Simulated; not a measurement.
# Rb2Te3: one candidate structure

Where does Rb2Te3 go from the start given, Ga3Ni2 type (P-3m1, No. 164)?

Program: an electronic-structure code. Level of theory: DFT PBE, scalar-relativistic, plane waves, PAW. These are calculated values, not measurements.

### 1 The system as given

It takes space group P-3m1 (No. 164, trigonal). Conventional cell: a = 5.812 Å, b = 5.812 Å, c = 7.018 Å, α = 90.00°, β = 90.00°, γ = 120.00°. Rb (site symmetry 3m) is surrounded by 8 Te at 3.42 to 3.75 Å and 3 Rb at 3.87 Å. Around Te (site symmetry -3m) lie 6 Rb at 3.49 Å. Te (site symmetry 3m) is surrounded by 5 Rb at 3.42 to 3.75 Å.

Structure file:

```xyz
5
Lattice="5.8122 0.0000 0.0000 -2.9061 5.0335 0.0000 0.0000 0.0000 7.0177" Properties=species:S:1:pos:R:3 pbc="T T T"
Rb    0.0000    3.3557    0.9684
Rb    2.9061    1.6778    6.0492
Te    0.0000    0.0000    0.0000
Te    0.0000    3.3557    4.3860
Te    2.9061    1.6778    2.6316
```

This is candidate A: Ga3Ni2 type (P-3m1, No. 164).

### 2 Probe: one point at the start (candidate A)

input.yaml reads:

```yaml
crystal:
  lattice:
    - [5.8121709579, 0.0, 0.0]
    - [-2.906085479, 5.0334877007, 0.0]
    - [0.0, 0.0, 7.0176604326]
  atoms:
    - { symbol: Rb, position: [0.3333333333, 0.6666666667, 0.138] }
    - { symbol: Rb, position: [0.6666666667, 0.3333333333, 0.862] }
    - { symbol: Te, position: [0.0, 0.0, 0.0] }
    - { symbol: Te, position: [0.3333333333, 0.6666666667, 0.625] }
    - { symbol: Te, position: [0.6666666667, 0.3333333333, 0.375] }
basis:
  ecutwfc: 420
kpoints:
  mp_grid: { grid: [6, 6, 4] }
hamiltonian:
  xc: pbe
scf:
  occupations: { method: gaussian, width: 0.1 }
  lower_state_search: "off"
output:
  forces: true
  stress: true
  eigenvalues: true
```

The run is started by

```console
$ dft run input.yaml --threads 1 --pin off --max-ram 2560MiB --backend cpu --events-out ev --progress --plain --runs-dir out
```

The program printed, shortened:

```text
[...]
SCF converged after 7 iterations
Free energy (F): -27475.420278 eV
[...]
E sigma→0 (E₀):  -27475.406116 eV
Entropy (-TS):   -0.028323 eV (-5.665 meV/atom)
Fermi energy:    4.975315 eV
[...]
--- Forces (eV/Å), atoms counted from 1 ---
  atom   1  Rb     0.00000000    -0.00000000     0.13904042
  atom   2  Rb    -0.00000000     0.00000000    -0.13904042
  atom   3  Te    -0.00000000     0.00000000     0.00000000
  atom   4  Te     0.00000000    -0.00000000    -0.41055778
  atom   5  Te    -0.00000000     0.00000000     0.41055778
[...]
--- Stress (GPa, compression-positive) ---
        0.283225      -0.000000       0.000000
       -0.000000       0.283225      -0.000000
        0.000000      -0.000000       1.451152
  P = ⅓ Tr σ = 0.6725 GPa (6.725 kbar)
--- Band table (eV; the first three rows and the last of 24) ---
[...]
```

Wall time 5 s (1 thread of Intel Xeon 6975P-C (Granite Rapids), shared host); peak memory 0.53 GiB.

The probe gives pressure 0.7 GPa, largest force 0.41 eV/Å, gap on this mesh none (metal). With stress or forces this large, a rough relaxation on a coarse mesh goes ahead of the careful one.

[end of part 1 of 4]
